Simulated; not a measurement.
# La4Y2O9: levels at named points, part 4 of 4

Aim: the gap, band edges and levels at named points of La4Y2O9.

DFT PBEsol, scalar-relativistic, plane waves, PAW. The steps go on from the part before.

## 5. Band edges over the whole zone

input.yaml reads:

```yaml
crystal:
  lattice:
    - [0.0172399356, -0.0099534815, 5.9387943492]
    - [-0.0024853451, 6.6231924182, -0.0110759174]
    - [-5.7370955608, -3.3094438372, -0.0110759174]
  atoms:
    - { symbol: "Y", position: [0.7496533006, 0.3429011821, 0.3429011821] }
    - { symbol: La, position: [0.7561246562, 0.9943446821, 0.6677942057] }
    - { symbol: La, position: [0.7561246562, 0.6677942057, 0.9943446821] }
    - { symbol: "Y", position: [0.2503466994, 0.6570988179, 0.6570988179] }
    - { symbol: La, position: [0.2438753438, 0.3322057943, 0.0056553179] }
    - { symbol: La, position: [0.2438753438, 0.0056553179, 0.3322057943] }
    - { symbol: O, position: [0.3656970295, 0.3405308713, 0.3405308713] }
    - { symbol: O, position: [0.345976533, 0.9901440224, 0.6660435875] }
    - { symbol: O, position: [0.345976533, 0.6660435875, 0.9901440224] }
    - { symbol: O, position: [0.6343029705, 0.6594691287, 0.6594691287] }
    - { symbol: O, position: [0.654023467, 0.3339564125, 0.0098559776] }
    - { symbol: O, position: [0.654023467, 0.0098559776, 0.3339564125] }
    - { symbol: O, position: [0.0, 0.3533551501, 0.6466448499] }
    - { symbol: O, position: [0.0, 0.0, 0.0] }
    - { symbol: O, position: [0.0, 0.6466448499, 0.3533551501] }
basis:
  ecutwfc: 420
kpoints:
  mp_grid: { grid: [4, 4, 4] }
  band_path: { path: [VBM, CBM], npoints: 2 }
hamiltonian:
  xc: pbesol
scf:
  occupations: { method: gaussian, width: 0.02 }
output:
  forces: true
  stress: true
  eigenvalues: true
```

Started as:

```console
dft run input.yaml --threads 4 --pin off --max-ram 10240MiB --backend cpu --events-out ev --progress --plain --runs-dir out
```

Output, cut to the lines that bear on the results:

```text
Warning: RAYON_NUM_THREADS=4 ignored (pool sized by the plan → 4); use --threads N
[...]
Pseudopotentials: kind: paw
Pseudopotential: Y, paw, valence charge 11, recommended cutoff 420 eV (normal), Y.paw
Pseudopotential: La, paw, valence charge 11, recommended cutoff 420 eV (normal), La.paw
Pseudopotential: O, paw, valence charge 6, recommended cutoff 420 eV (normal), O.paw
Functional definition: PBEsol
[...]
Crystal: 15 atoms, lattice volume = 225.708 Å³
[...]
  atom   5  La     0.00090511    -0.00080864    -0.00141058
  atom   6  La     0.00115286    -0.00037953    -0.00141058
  atom   7  O      0.00112083    -0.00064711     0.00069894
  atom   8  O      0.00022626    -0.00038560     0.00099048
[...]
--- Stress (GPa, compression-positive) ---
       -0.012873       0.004245       0.005663
        0.004245      -0.007971      -0.003270
        0.005663      -0.003270      -0.016483
  P = ⅓ Tr σ = -0.0124 GPa (-0.124 kbar)
--- Band table (eV; the first three rows and the last of 24) ---
[...]
```

Run time: 61 s. Hardware: 4 threads of Intel Xeon at 2.70GHz, shared host; peak memory 1.1 GiB.

## 6. The run at PBEsol

input.yaml: that of step 5 with these lines changed.

```diff
@@ -25,3 +25,5 @@
   mp_grid: { grid: [4, 4, 4] }
-  band_path: { path: [VBM, CBM], npoints: 2 }
+  band_path:
+    path: [[0.0, 0.0, 0.0], [0.46875, 0.166667, 0.177083]]
+    npoints: 1
 hamiltonian:
@@ -30,2 +32,3 @@
   occupations: { method: gaussian, width: 0.02 }
+  n_extra_bands: 10
 output:
```

Started as:

```console
dft run input.yaml --threads 4 --pin off --max-ram 10240MiB --backend cpu --events-out ev --progress --plain --runs-dir out
```

Output, cut to the lines that bear on the results:

```text
Warning: RAYON_NUM_THREADS=4 ignored (pool sized by the plan → 4); use --threads N
scf.n_extra_bands = 10 over 60 filled bands (N_el = 120.0): the run solves 70 bands
[...]
[... 4 set-up lines as earlier in the session ...]
[...]
  atom   5  La     0.00089910    -0.00081690    -0.00140773
  atom   6  La     0.00115701    -0.00037020    -0.00140773
  atom   7  O      0.00111649    -0.00064461     0.00070244
  atom   8  O      0.00022696    -0.00038544     0.00099033
[...]
--- Stress (GPa, compression-positive) ---
       -0.012867       0.004244       0.005664
        0.004244      -0.007966      -0.003270
        0.005664      -0.003270      -0.016479
  P = ⅓ Tr σ = -0.0124 GPa (-0.124 kbar)
--- Band table (eV; the first three rows and the last of 24) ---
[...]
```

It took 11 s on 4 threads of Intel Xeon at 2.70GHz, shared host; peak memory 0.93 GiB.

Levels at named points, in eV from the top of the last band filled by count:

| point | band 58 | band 59 | band 60 | band 61 | band 62 | band 63 |
| --- | --- | --- | --- | --- | --- | --- |
| Γ | -0.15 | -0.09 | -0.06 | 3.87 | 3.91 | 4.45 |
| top* | -0.25 | -0.15 | 0.00 | 4.54 | 4.60 | 4.63 |

* Points where the relaxation's level has its edges, typed into the path; another level's edges can lie beside them.

## 7. The ladder

| level | k mesh | gap (eV) | least direct gap (eV) | top at | bottom at | CPU time (s) |
| --- | --- | --- | --- | --- | --- | --- |
| PBEsol | 4×4×4 | 3.87 | 3.94 | (0.47, 0.17, 0.18) | Γ | 37 |

Gaps are by band count over the mesh and the named points; a gap of 0 means that the bands overlap or touch.

## 8. Outcome

The summary covers parts 1 to 4. Changes of volume or cell count from the first structure of part 1.

| quantity | value |
| --- | --- |
| relaxed cell (conventional) | a = 6.628 Å, b = 11.469 Å, c = 5.939 Å, α = 90.00°, β = 90.38°, γ = 90.00° |
| space group (0.01 Å) | C2/m (No. 12) |
| volume | 15.05 Å³/atom |
| gap, PBEsol | 3.87 eV, indirect |

What this shows: The cell shrank by 4.5 % in volume on relaxing. At PBEsol the gap is 3.87 eV, from (0.47, 0.17, 0.18) to Γ. These runs have no spin-orbit coupling; with La it would split and shift bands.

The gaps are Kohn-Sham values of a semilocal functional, not quasiparticle or optical gaps. Such gaps usually fall short of the measured ones.
